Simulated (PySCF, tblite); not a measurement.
# C₃H₁₄In₂OP₂, an adsorbate on a surface model (P-capped In): infrared bands, NMR shifts, interaction energy and core binding energies, part 3 of 4

tblite 0.8.0 and PySCF 2.14.0. Atoms count from 0, parts from 1. Earlier steps stand in the parts before.

### 6 X-ray photoelectron lines: SCAN, X2C

What the job is given:

```
{"job": {"kind": "xps", "holes": 2}, "charge": 0, "multiplicity": 1, "parts": [{"atoms": "0-8", "charge": 0, "multiplicity": 1}, {"atoms": "9-21", "charge": 0, "multiplicity": 1}]}
P     -0.557556     2.309871     0.705061
In     0.843887     0.276677     0.029726
P      2.255824    -1.251476    -1.491507
O      0.693436    -0.893788     1.785703
H     -0.612242     1.777315     1.995188
H     -1.723057     1.615076     0.321558
H      1.174564    -2.151442    -1.528437
H      1.775382    -0.578175    -2.623255
H      0.997613    -1.803025     1.778184
C      2.728314     1.629919     2.609416
In     1.569315     0.087579     3.788339
C      2.665344    -1.761114     4.376753
C     -0.358796     0.756042     4.696578
H      3.193471     1.136066     1.746426
H      3.525660     2.096290     3.188603
H      2.076966     2.428690     2.236448
H      3.215000    -1.590533     5.301259
H      3.375713    -2.052167     3.602819
H      1.965844    -2.581232     4.542418
H     -1.202728     0.304242     4.176078
H     -0.389898     0.435514     5.736503
H     -0.461850     1.841488     4.669285
```

Method: delta-SCF UKS SCAN, pcX-2 on the ionised atom, pcseg-1 elsewhere (x2c-SVPall past Kr), spin-free X2C.

Log:

```text
ground state, core basis on atom 3 (O), 265 functions
  cycle   1  E = -12644.05576565  |g| = 1.16e+00
  cycle   2  E = -12640.61755106  |g| = 3.35e+00
  cycle   3  E = -12644.18766677  |g| = 7.39e-01
  cycle   4  E = -12644.34828883  |g| = 2.21e-01
  cycle   5  E = -12644.35841584  |g| = 7.84e-02
  cycle   6  E = -12644.36032103  |g| = 3.21e-02
  cycle   7  E = -12644.36061293  |g| = 1.03e-02
  cycle   8  E = -12644.36064782  |g| = 3.71e-03
  cycle   9  E = -12644.36065348  |g| = 1.51e-03
  cycle  10  E = -12644.36065429  |g| = 5.46e-04
  cycle  11  E = -12644.36065720  |g| = 9.46e-05
  E(ground) = -12643.47810140 Eh
hole in O 1s of atom 3
  cycle   1  E = -12623.76780530  |g| = 2.23e+00
  cycle   2  E = -12621.59807109  |g| = 2.63e+00
  cycle   3  E = -12624.24142710  |g| = 8.12e-01
  cycle   4  E = -12624.49870326  |g| = 4.25e-01
  cycle   5  E = -12624.59314370  |g| = 2.05e-01
  cycle   6  E = -12624.62084595  |g| = 8.12e-02
  cycle   7  E = -12624.62627120  |g| = 2.58e-02
  cycle   8  E = -12624.62677445  |g| = 1.00e-02
  cycle   9  E = -12624.62684177  |g| = 3.11e-03
  cycle  10  E = -12624.62684212  |g| = 1.16e-03
  cycle  11  E = -12624.62684692  |g| = 3.88e-04
  E(ion) = -12623.74458570 Eh   <S^2> = 0.7633   hole on atom = 1.000   binding energy = 536.976 eV
ground state, core basis on atom 9 (C), 265 functions
  cycle   1  E = -12644.33279255  |g| = 8.22e-02
  cycle   2  E = -12644.32965708  |g| = 1.38e-01
  cycle   3  E = -12644.33335890  |g| = 2.80e-02
  cycle   4  E = -12644.33350888  |g| = 8.26e-03
  cycle   5  E = -12644.33352885  |g| = 1.27e-03
  cycle   6  E = -12644.33352487  |g| = 3.58e-04
  E(ground) = -12643.45393992 Eh
hole in C 1s of atom 9
  cycle   1  E = -12633.12635223  |g| = 1.51e+00
  cycle   2  E = -12632.41384484  |g| = 1.82e+00
  cycle   3  E = -12633.66843674  |g| = 3.40e-01
  cycle   4  E = -12633.70188390  |g| = 1.91e-01
  cycle   5  E = -12633.72172850  |g| = 5.78e-02
  cycle   6  E = -12633.72266408  |g| = 3.55e-02
  cycle   7  E = -12633.72319757  |g| = 9.20e-03
  cycle   8  E = -12633.72323235  |g| = 2.96e-03
  cycle   9  E = -12633.72323631  |g| = 1.67e-03
  cycle  10  E = -12633.72324362  |g| = 7.13e-04
  cycle  11  E = -12633.72323871  |g| = 3.81e-04
  E(ion) = -12632.84255344 Eh   <S^2> = 0.7690   hole on atom = 1.000   binding energy = 288.751 eV

== part 1 alone, relaxed ==
ground state, core basis on atom 3 (O), 142 functions
  cycle   1  E = -6643.38927312  |g| = 9.92e-01
  cycle   2  E = -6639.38057390  |g| = 3.29e+00
  cycle   3  E = -6643.51284775  |g| = 4.10e-01
  cycle   4  E = -6643.55284444  |g| = 2.90e-01
  cycle   5  E = -6643.58203557  |g| = 8.27e-02
  cycle   6  E = -6643.58417096  |g| = 2.92e-02
  cycle   7  E = -6643.58441216  |g| = 9.21e-03
  cycle   8  E = -6643.58443659  |g| = 3.94e-03
  cycle   9  E = -6643.58444493  |g| = 1.11e-03
  cycle  10  E = -6643.58444988  |g| = 2.07e-04
  E(ground) = -6643.16106607 Eh
hole in O 1s of atom 3
  cycle   1  E = -6623.01616007  |g| = 2.23e+00
  cycle   2  E = -6620.93706204  |g| = 2.55e+00
  cycle   3  E = -6623.52879721  |g| = 7.50e-01
  cycle   4  E = -6623.76652839  |g| = 3.56e-01
  cycle   5  E = -6623.84429067  |g| = 1.65e-01
  cycle   6  E = -6623.86340904  |g| = 3.91e-02
  cycle   7  E = -6623.86398177  |g| = 2.82e-02
  cycle   8  E = -6623.86473463  |g| = 7.40e-03
  cycle   9  E = -6623.86478495  |g| = 1.83e-03
  cycle  10  E = -6623.86478706  |g| = 4.54e-04
  E(ion) = -6623.44268192 Eh   <S^2> = 0.7629   hole on atom = 1.000   binding energy = 536.565 eV

== part 2 alone, relaxed ==
ground state, core basis on atom 0 (C), 154 functions
  cycle   1  E = -6000.63122763  |g| = 7.02e-01
  cycle   2  E = -6000.48536460  |g| = 9.80e-01
  cycle   3  E = -6000.76860874  |g| = 4.18e-02
  cycle   4  E = -6000.76876940  |g| = 2.87e-02
  cycle   5  E = -6000.76895814  |g| = 1.33e-02
  cycle   6  E = -6000.76900792  |g| = 5.09e-03
  cycle   7  E = -6000.76901088  |g| = 3.45e-04
  E(ground) = -6000.30682541 Eh
hole in C 1s of atom 0
  cycle   1  E = -5989.54878723  |g| = 1.51e+00
  cycle   2  E = -5988.89963779  |g| = 1.79e+00
  cycle   3  E = -5990.08878247  |g| = 3.33e-01
  cycle   4  E = -5990.11863864  |g| = 1.88e-01
  cycle   5  E = -5990.13950836  |g| = 4.15e-02
  cycle   6  E = -5990.14039673  |g| = 6.10e-03
  cycle   7  E = -5990.14041796  |g| = 3.17e-03
  cycle   8  E = -5990.14042396  |g| = 1.97e-03
  cycle   9  E = -5990.14042401  |g| = 9.69e-04
  cycle  10  E = -5990.14042631  |g| = 2.93e-04
  E(ion) = -5989.67715146 Eh   <S^2> = 0.7691   hole on atom = 1.000   binding energy = 289.248 eV
```

It took 64 s on 1 thread of Arm Neoverse V2, shared host; peak memory 1.1 GiB.

Atoms past Kr, which the light-atom basis doesn't hold, take an all-electron relativistic set.

The holes in one table. −ε is the ground-state orbital energy:

| hole | stands for | environment | ΔSCF (eV) | −ε (eV) | ⟨S²⟩ |
| --- | --- | --- | --- | --- | --- |
| O1s on O3 | O3 |  | 536.98 | 516.3 | 0.763 |
| C1s on C9 | C9 | carbon bonded to In, 3 H | 288.75 | 272.6 | 0.769 |

What binding changes (parts relaxed alone, same level, their own basis):

| hole | alone (eV) | in the cluster | change (eV) |
| --- | --- | --- | --- |
| O1s on O3 | 536.56 | 536.98 | +0.41 |
| C1s on C9 | 289.25 | 288.75 | -0.50 |

### 7 Counterpoise and decomposition: B3LYP-D4/def2-SVP

Same as in step 6 but for these lines:

```diff
@@ -1,2 +1,2 @@
-{"job": {"kind": "xps", "holes": 2}, "charge": 0, "multiplicity": 1, "parts": [{"atoms": "0-8", "charge": 0, "multiplicity": 1}, {"atoms": "9-21", "charge": 0, "multiplicity": 1}]}
+{"job": {"kind": "inter", "xc": "B3LYP", "basis": "def2-SVP", "disp": "d4"}, "charge": 0, "multiplicity": 1, "parts": [{"atoms": "0-8", "charge": 0, "multiplicity": 1}, {"atoms": "9-21", "charge": 0, "multiplicity": 1}]}
 P     -0.557556     2.309871     0.705061
```

Method: B3LYP-D4/def2-SVP interaction energy, counterpoise and uncorrected, gas phase.

Log:

```text
part 1, own basis, geometry of the cluster
coarse grid: 38456 points
cycle   1  E = -949.0678409245  dE = -1.938e+01  |g| = 2.485e+00  |ddm| = 1.272e+01
cycle   2  E = -915.0105446637  dE =  3.406e+01  |g| = 9.959e+00  |ddm| = 1.816e+01
cycle   3  E = -950.7597225145  dE = -3.575e+01  |g| = 6.294e-01  |ddm| = 1.704e+01
cycle   4  E = -950.8675019733  dE = -1.078e-01  |g| = 3.356e-01  |ddm| = 1.552e+00
cycle   5  E = -950.9107114338  dE = -4.321e-02  |g| = 1.018e-01  |ddm| = 7.018e-01
cycle   6  E = -950.9140710816  dE = -3.360e-03  |g| = 4.674e-02  |ddm| = 2.081e-01
cycle   7  E = -950.9145424612  dE = -4.714e-04  |g| = 2.246e-02  |ddm| = 6.628e-02
cycle   8  E = -950.9146635992  dE = -1.211e-04  |g| = 4.152e-03  |ddm| = 2.752e-02
cycle   9  E = -950.9146702799  dE = -6.681e-06  |g| = 1.153e-03  |ddm| = 8.649e-03
final grid: 75968 points
cycle  10  E = -950.9146337928  dE =  9.327e-07  |g| = 2.447e-03  |ddm| = 4.267e-03
cycle  11  E = -950.9146283892  dE =  5.404e-06  |g| = 5.554e-03  |ddm| = 7.496e-03
cycle  12  E = -950.9146351916  dE = -6.802e-06  |g| = 2.989e-04  |ddm| = 4.909e-03
cycle  13  E = -950.9146352272  dE = -3.554e-08  |g| = 4.733e-05  |ddm| = 5.727e-04
cycle  14  E = -950.9146352280  dE = -8.599e-10  |g| = 7.786e-06  |ddm| = 9.065e-05
converged SCF energy = -950.9146352280

part 2, own basis, geometry of the cluster
coarse grid: 45880 points
cycle   1  E = -308.8039656312  dE = -2.046e+01  |g| = 1.996e+00  |ddm| = 1.268e+01
cycle   2  E = -308.3380867905  dE =  4.659e-01  |g| = 2.839e+00  |ddm| = 6.712e+00
cycle   3  E = -309.8151563924  dE = -1.477e+00  |g| = 1.401e-01  |ddm| = 3.034e+00
cycle   4  E = -309.8195328596  dE = -4.376e-03  |g| = 8.574e-02  |ddm| = 3.316e-01
cycle   5  E = -309.8214264114  dE = -1.894e-03  |g| = 2.495e-02  |ddm| = 1.070e-01
cycle   6  E = -309.8216161122  dE = -1.897e-04  |g| = 1.942e-03  |ddm| = 3.025e-02
cycle   7  E = -309.8216169382  dE = -8.261e-07  |g| = 8.421e-04  |ddm| = 2.517e-03
final grid: 96016 points
cycle   8  E = -309.8216436412  dE =  2.640e-07  |g| = 1.287e-03  |ddm| = 2.499e-03
cycle   9  E = -309.8216428477  dE =  7.934e-07  |g| = 2.085e-03  |ddm| = 3.644e-03
cycle  10  E = -309.8216441280  dE = -1.280e-06  |g| = 8.750e-05  |ddm| = 2.257e-03
cycle  11  E = -309.8216441302  dE = -2.183e-09  |g| = 1.152e-05  |ddm| = 1.224e-04
cycle  12  E = -309.8216441303  dE = -3.945e-11  |g| = 1.925e-06  |ddm| = 1.403e-05
converged SCF energy = -309.8216441303

part 1, own basis, relaxed alone
coarse grid: 38456 points
cycle   1  E = -949.1573764081  dE = -1.942e+01  |g| = 2.440e+00  |ddm| = 1.272e+01
cycle   2  E = -917.1748646457  dE =  3.198e+01  |g| = 9.247e+00  |ddm| = 1.868e+01
cycle   3  E = -950.8458396290  dE = -3.367e+01  |g| = 4.560e-01  |ddm| = 1.769e+01
cycle   4  E = -950.8886110191  dE = -4.277e-02  |g| = 2.915e-01  |ddm| = 1.131e+00
cycle   5  E = -950.9204609045  dE = -3.185e-02  |g| = 4.579e-02  |ddm| = 5.105e-01
cycle   6  E = -950.9211626228  dE = -7.017e-04  |g| = 1.772e-02  |ddm| = 9.737e-02
cycle   7  E = -950.9212586235  dE = -9.600e-05  |g| = 9.296e-03  |ddm| = 3.803e-02
cycle   8  E = -950.9212780867  dE = -1.946e-05  |g| = 3.392e-03  |ddm| = 1.259e-02
cycle   9  E = -950.9212804298  dE = -2.343e-06  |g| = 9.394e-04  |ddm| = 4.136e-03
final grid: 75968 points
cycle  10  E = -950.9213127991  dE =  3.545e-07  |g| = 1.383e-03  |ddm| = 4.270e-03
cycle  11  E = -950.9213118491  dE =  9.500e-07  |g| = 2.183e-03  |ddm| = 5.931e-03
cycle  12  E = -950.9213135199  dE = -1.671e-06  |g| = 2.868e-04  |ddm| = 3.413e-03
cycle  13  E = -950.9213135394  dE = -1.952e-08  |g| = 3.405e-05  |ddm| = 3.186e-04
cycle  14  E = -950.9213135398  dE = -3.870e-10  |g| = 2.036e-06  |ddm| = 5.579e-05
converged SCF energy = -950.9213135398

part 2, own basis, relaxed alone
coarse grid: 45880 points
cycle   1  E = -308.8071479412  dE = -2.045e+01  |g| = 1.995e+00  |ddm| = 1.268e+01
cycle   2  E = -308.3427374421  dE =  4.644e-01  |g| = 2.839e+00  |ddm| = 6.698e+00
cycle   3  E = -309.8172019682  dE = -1.474e+00  |g| = 1.411e-01  |ddm| = 3.000e+00
cycle   4  E = -309.8215155037  dE = -4.314e-03  |g| = 8.803e-02  |ddm| = 3.311e-01
cycle   5  E = -309.8234828301  dE = -1.967e-03  |g| = 2.570e-02  |ddm| = 1.080e-01
cycle   6  E = -309.8236847761  dE = -2.019e-04  |g| = 1.655e-03  |ddm| = 3.105e-02
cycle   7  E = -309.8236854752  dE = -6.991e-07  |g| = 2.796e-04  |ddm| = 1.688e-03
final grid: 96016 points
cycle   8  E = -309.8236728143  dE = -9.877e-09  |g| = 3.241e-04  |ddm| = 1.110e-03
cycle   9  E = -309.8236727971  dE =  1.720e-08  |g| = 4.105e-04  |ddm| = 9.469e-04
cycle  10  E = -309.8236728424  dE = -4.529e-08  |g| = 4.511e-05  |ddm| = 4.908e-04
cycle  11  E = -309.8236728430  dE = -5.476e-10  |g| = 7.260e-06  |ddm| = 6.171e-05
converged SCF energy = -309.8236728430

cluster
final grid: 171984 points
cycle   1  E = -1260.7682412385  dE = -3.653e-02  |g| = 5.831e-02  |ddm| = 9.147e-01
cycle   2  E = -1260.7674330797  dE =  8.082e-04  |g| = 9.820e-02  |ddm| = 1.663e-01
cycle   3  E = -1260.7693822060  dE = -1.949e-03  |g| = 1.398e-02  |ddm| = 8.590e-02
cycle   4  E = -1260.7694255331  dE = -4.333e-05  |g| = 3.636e-03  |ddm| = 2.001e-02
cycle   5  E = -1260.7694292380  dE = -3.705e-06  |g| = 1.569e-03  |ddm| = 7.137e-03
cycle   6  E = -1260.7694300288  dE = -7.909e-07  |g| = 3.979e-04  |ddm| = 2.672e-03
cycle   7  E = -1260.7694300854  dE = -5.660e-08  |g| = 8.098e-05  |ddm| = 7.448e-04
cycle   8  E = -1260.7694300877  dE = -2.299e-09  |g| = 2.943e-05  |ddm| = 1.644e-04
cycle   9  E = -1260.7694300880  dE = -2.747e-10  |g| = 7.720e-06  |ddm| = 4.976e-05
converged SCF energy = -1260.7694300880

part 1 in the basis of the cluster
final grid: 171984 points
cycle   1  E = -950.9222922962  dE = -7.658e-03  |g| = 3.111e-02  |ddm| = 7.253e-01
cycle   2  E = -950.9216510860  dE =  6.412e-04  |g| = 6.584e-02  |ddm| = 8.744e-02
cycle   3  E = -950.9225419500  dE = -8.909e-04  |g| = 3.591e-03  |ddm| = 5.701e-02
cycle   4  E = -950.9225447302  dE = -2.780e-06  |g| = 1.659e-03  |ddm| = 7.640e-03
cycle   5  E = -950.9225456272  dE = -8.970e-07  |g| = 3.594e-04  |ddm| = 3.466e-03
cycle   6  E = -950.9225456761  dE = -4.882e-08  |g| = 7.766e-05  |ddm| = 8.081e-04
cycle   7  E = -950.9225456784  dE = -2.364e-09  |g| = 2.283e-05  |ddm| = 1.741e-04
cycle   8  E = -950.9225456786  dE = -1.910e-10  |g| = 1.040e-05  |ddm| = 5.868e-05
converged SCF energy = -950.9225456786

part 2 in the basis of the cluster
final grid: 171984 points
cycle   1  E = -309.8225926894  dE = -9.630e-04  |g| = 2.328e-03  |ddm| = 2.271e-01
cycle   2  E = -309.8225954330  dE = -2.744e-06  |g| = 1.329e-03  |ddm| = 1.176e-02
cycle   3  E = -309.8225957904  dE = -3.574e-07  |g| = 8.426e-04  |ddm| = 2.472e-03
cycle   4  E = -309.8225959870  dE = -1.966e-07  |g| = 1.967e-04  |ddm| = 1.054e-03
cycle   5  E = -309.8225959982  dE = -1.124e-08  |g| = 5.531e-05  |ddm| = 2.712e-04
cycle   6  E = -309.8225959991  dE = -8.246e-10  |g| = 7.769e-06  |ddm| = 6.334e-05
converged SCF energy = -309.8225959991

Interaction energy (kcal/mol)
  counterpoise      -23.033
  uncorrected       -28.604
  dispersion part    -7.792
  deformation         5.416
  binding           -17.617

Decomposition of the uncorrected value (kcal/mol)
  electrostatic     -30.391
  Pauli              33.245
  orbital           -23.666
  dispersion         -7.792

Charge of each part in the cluster: 0.075 -0.075
```

Run time: 64 s. Hardware: 1 thread of Arm Neoverse V2, shared host; peak memory 0.88 GiB.

Counterpoise interaction energy: -23.03 kcal/mol.

[end of part 3 of 4]
